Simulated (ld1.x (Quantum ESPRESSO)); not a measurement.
# Niobium: generating and testing an ultrasoft potential

Task: generate the file, and judge it by its errors in other configurations, its logarithmic derivatives, its ghosts and its cutoff.

Method: ld1.x (Quantum ESPRESSO) 7.5, PBEsol, scalar-relativistic.

### Step 1. The atom and the settings

Typed settings, in words:

| Property | Result |
| --- | --- |
| element | niobium (Nb, Z = 41) |
| type | ultrasoft |
| frozen core | [Kr] |
| valence charge | 5 |
| reference configuration | 4d4 5s0.75 5p0.25 |
| partial waves | 5s (bound): rcut 2.50, rcutus 3.10 bohr; 5s channel at 1.55 Ry: rcut 2.50, rcutus 3.10 bohr; 5p (bound): rcut 3.85, rcutus 4.80 bohr; 5p channel at 0.6 Ry: rcut 3.85, rcutus 4.80 bohr; 4d (bound): rcut 1.90, rcutus 2.15 bohr; 4d channel at 0.3 Ry: rcut 1.90, rcutus 2.15 bohr; 4f channel at 0.05 Ry: rcut 4.00, rcutus 4.30 bohr; 4f channel at 2 Ry: rcut 4.00, rcutus 4.30 bohr |
| local potential | all-electron potential smoothed inside 3.00 bohr (lloc = -1) |
| core correction | a·sin(br)/r model core inside 1.40 bohr |
| augmentation charge | built from norm-conserving waves at rcut, not smoothed further |

The nodes and maxima of the atom's own shells, from an earlier all-electron run, set the scale for the radii.

All-electron outer shells of the reference configuration (PBEsol, scalar-relativistic, ld1.x):

```csv
shell,level (eV),outermost node (bohr),outermost maximum (bohr)
4s,-58.68,0.53,1.04
4p,-34.82,0.54,1.12
5s,-4.23,1.41,3.08
4d,-3.36,0.55,1.49
5p,-1.27,1.62,4.15
```

### Step 2. The generation run

Input file Nb.in:

```
 &input
   title='Nb', zed=41., rel=1, dft='PBESOL', iswitch=3,
   config='[Kr] 4d4 4f-2 5s0.75 5p0.25',
   nld=4, rlderiv=5.20, eminld=-2.0, emaxld=5.0, deld=0.02
 /
 &inputp
   pseudotype=3, tm=.true., lloc=-1, rcloc=3.00,
   nlcc=.true., rcore=1.40,
   file_pseudopw='Nb.UPF', file_wfcaegen='ae.wfc', file_wfcncgen='nc.wfc', file_beta='beta', file_chi='chi', file_wfcusgen='us.wfc'
 /
8
5S  1  0   0.75   0.00  2.50  3.10  0.0
5S  1  0   0.00   1.55  2.50  3.10  0.0
5P  2  1   0.25   0.00  3.85  4.80  0.0
5P  2  1   0.00   0.60  3.85  4.80  0.0
4D  3  2   4.00   0.00  1.90  2.15  0.0
4D  3  2   0.00   0.30  1.90  2.15  0.0
4F  4  3  -2.00   0.05  4.00  4.30  0.0
4F  4  3  -2.00   2.00  4.00  4.30  0.0
 &test
   configts(1)='4d4 5s0.75 5p0.25'
 /
```

Command:

```sh
$ ld1.x < Nb.in > Nb.out
```

The output, Nb.out (without the banner and most projector matrices):

```text
     Program LD1 v.7.5
     --------------------------- All-electron run ----------------------------

     Nb
     scalar relativistic calculation

     atomic number is 41.00
     dft =PBESOL   lsd =0 sic =0 latt =0  beta=0.20 tr2=1.0E-14
     Exchange-correlation= PBESOL
                           (   1   4  10   8   0   0   0)
     mesh =1227 r(mesh) = 100.62774 a.u. xmin = -7.00 dx = 0.01250
     1 Ry =  13.60569312 eV, c = 137.03599908

     n l     nl                  e(Ry)          e(Ha)          e(eV)
     1 0     1S 1( 2.00)     -1381.5415      -690.7708    -18796.8297
     2 0     2S 1( 2.00)      -193.2745       -96.6372     -2629.6331
     2 1     2P 1( 6.00)      -172.6163       -86.3082     -2348.5650
     3 0     3S 1( 2.00)       -32.2467       -16.1234      -438.7389
     3 1     3P 1( 6.00)       -25.4955       -12.7477      -346.8839
     4 0     4S 1( 2.00)        -4.3127        -2.1564       -58.6773
     4 1     4P 1( 6.00)        -2.5593        -1.2797       -34.8216
     3 2     3D 1(10.00)       -14.4505        -7.2252      -196.6085
     4 2     4D 1( 4.00)        -0.2466        -0.1233        -3.3547
     5 0     5S 1( 0.75)        -0.3110        -0.1555        -4.2320
     5 1     5P 1( 0.25)        -0.0934        -0.0467        -1.2714

     final scf error:  7.4E-15 reached in  31 iterations

     Etot =   -7634.943046 Ry,   -3817.471523 Ha, -103878.692100 eV

     Ekin =    7860.548380 Ry,    3930.274190 Ha,  106948.209035 eV
     Encl =  -18397.918189 Ry,   -9198.959095 Ha, -250316.428987 eV
     Eh   =    3135.454500 Ry,    1567.727250 Ha,   42660.031725 eV
     Exc  =    -233.027737 Ry,    -116.513868 Ha,   -3170.503873 eV

     normalization and overlap integrals

     s(1S/1S) =  1.000000  <r> =   0.0361  <r2> =    0.0018  r(max) =   0.0235
     s(2S/2S) =  1.000000  <r> =   0.1581  <r2> =    0.0295  r(max) =   0.1335
     s(2P/2P) =  1.000000  <r> =   0.1378  <r2> =    0.0232  r(max) =   0.1066
     s(3S/3S) =  1.000000  <r> =   0.4436  <r2> =    0.2255  r(max) =   0.3961
     s(3P/3P) =  1.000000  <r> =   0.4461  <r2> =    0.2318  r(max) =   0.3912
     s(4S/4S) =  1.000000  <r> =   1.1590  <r2> =    1.5246  r(max) =   1.0371
     s(4P/4P) =  1.000000  <r> =   1.3033  <r2> =    1.9528  r(max) =   1.1179
     s(3D/3D) =  1.000000  <r> =   0.4332  <r2> =    0.2263  r(max) =   0.3325
     s(4D/4D) =  1.000000  <r> =   2.1968  <r2> =    6.1384  r(max) =   1.4902
     s(5S/5S) =  1.000000  <r> =   3.6852  <r2> =   15.6048  r(max) =   3.0769
     s(5P/5P) =  1.000000  <r> =   5.3629  <r2> =   33.9913  r(max) =   4.1534

     ------------------------ End of All-electron run ------------------------

     --------------------- Generating US pseudopotential ---------------------

      Generating local potential from pseudized AE potential:
      Matching radius rcloc =   3.0000

      Local pseudo, rcloc= 2.964 Estimated cut-off energy=     2.78 Ry

      Computing core charge for nlcc:

       r > 1.42 : true rho core
       r < 1.42 : rho core = a sin(br)/r    a=   7.11  b=   1.76

      Integrated core pseudo-charge :   8.57

      Wfc   5S  rcut= 2.488  Using Troullier-Martins method
      Wfc-us  5S rcutus= 3.116  Estimated cut-off energy=     4.60 Ry

      Wfc   5S  rcut= 2.488  Using Troullier-Martins method
      Wfc-us  5S rcutus= 3.116  Estimated cut-off energy=     8.72 Ry

      Wfc   5P  rcut= 3.805  Using Troullier-Martins method
      Wfc-us  5P rcutus= 4.766  Estimated cut-off energy=     3.37 Ry

      Wfc   5P  rcut= 3.805  Using Troullier-Martins method
      Wfc-us  5P rcutus= 4.766  Estimated cut-off energy=     6.23 Ry

      Wfc   4D  rcut= 1.890  Using Troullier-Martins method
      Wfc-us  4D rcutus= 2.141  Estimated cut-off energy=    24.89 Ry

      Wfc   4D  rcut= 1.890  Using Troullier-Martins method
      Wfc-us  4D rcutus= 2.141  Estimated cut-off energy=    27.30 Ry

      Wfc   4F  rcut= 4.001  Using Troullier-Martins method
      Wfc-us  4F rcutus= 4.312  Estimated cut-off energy=     7.51 Ry

      Wfc   4F  rcut= 4.001  Using Troullier-Martins method
      Wfc-us  4F rcutus= 4.312  Estimated cut-off energy=    14.80 Ry

     ------------------- End of pseudopotential generation -------------------

     [... the all-electron block is printed once more ...]


     Computing logarithmic derivative in   5.16909
     Computing logarithmic derivative in   5.16909
     Computing the partial wave expansion
     R is outside the sphere for l=    0 j= 0.00
     R is outside the sphere for l=    0 j= 0.00
     R is outside the sphere for l=    1 j= 0.00
     R is outside the sphere for l=    1 j= 0.00
     R is outside the sphere for l=    2 j= 0.00
     R is outside the sphere for l=    2 j= 0.00
     R is outside the sphere for l=    3 j= 0.00
     R is outside the sphere for l=    3 j= 0.00

     ---------------------- Testing the pseudopotential ----------------------

     Nb
     scalar relativistic calculation

     atomic number is 41.00   valence charge is  5.00
     dft =PBESOL   lsd =0 sic =0 latt =0  beta=0.20 tr2=1.0E-14
     mesh =1227 r(mesh) = 100.62774 xmin = -7.00 dx = 0.01250

     n l     nl             e AE (Ry)        e PS (Ry)    De AE-PS (Ry)
     3 2     4D   1( 4.00)       -0.24656       -0.24656        0.00000
     1 0     5S   1( 0.75)       -0.31105       -0.31105        0.00000
     2 1     5P   1( 0.25)       -0.09345       -0.09345        0.00000

     eps = 2.0E-16  iter =  3

     Etot =   -7634.943046 Ry,   -3817.471523 Ha, -103878.692100 eV
     Etotps =   -19.949310 Ry,      -9.974655 Ha,    -271.424187 eV

     Ekin =       9.531065 Ry,       4.765532 Ha,     129.676742 eV
     Encl =     -21.534486 Ry,     -10.767243 Ha,    -292.991612 eV
     Ehrt =       9.090886 Ry,       4.545443 Ha,     123.687809 eV
     Ecxc =     -14.141340 Ry,      -7.070670 Ha,    -192.402732 eV
     (Ecc =     -10.000601 Ry,      -5.000301 Ha,    -136.065114 eV)
     Epseu=      -2.895435 Ry,      -1.447717 Ha,     -39.394395 eV

     ---------------------- End of pseudopotential test ----------------------
```

Wall time 2.6 s (1 thread of Neoverse-V1, shared host). (Generation and the later configuration tests together.)

All-electron and pseudo partial waves u(r) = r·R(r), from the program's wave files:

```
r (bohr)    5s AE   5s PS    4d AE   4d PS
   0.240   0.1007  0.0551  -0.3071  0.0109
   0.480   0.0463  0.1109  -0.1152  0.0782
   0.720  -0.2114  0.1677   0.2541  0.2202
   0.960  -0.2599  0.2254   0.5184  0.4046
   1.200  -0.1466  0.2838   0.6538  0.5705
   1.440   0.0259  0.3417   0.6978  0.6678
   1.680   0.1953  0.3977   0.6884  0.6859
   1.920   0.3356  0.4498   0.6517  0.6525
   2.160   0.4404  0.4959   0.6028  0.6028
   2.400   0.5120  0.5339   0.5504  0.5504
   2.640   0.5556  0.5616   0.4987  0.4987
   2.880   0.5769  0.5776   0.4497  0.4497
   3.120   0.5808  0.5808   0.4042  0.4042
   3.360   0.5716  0.5716   0.3625  0.3625
   3.600   0.5528  0.5528   0.3246  0.3246
   3.840   0.5274  0.5274   0.2901  0.2901
   4.080   0.4974  0.4974   0.2590  0.2590
   4.320   0.4648  0.4648   0.2308  0.2308
   4.560   0.4310  0.4310   0.2055  0.2055
   4.800   0.3970  0.3970   0.1828  0.1828
   5.040   0.3636  0.3636   0.1625  0.1625
   5.280   0.3314  0.3314   0.1443  0.1443
   5.520   0.3009  0.3009   0.1280  0.1280
   5.760   0.2722  0.2722   0.1136  0.1136
   6.000   0.2456  0.2456   0.1007  0.1007
   6.240   0.2209  0.2209   0.0893  0.0893
```

[end of part 1 of 2]
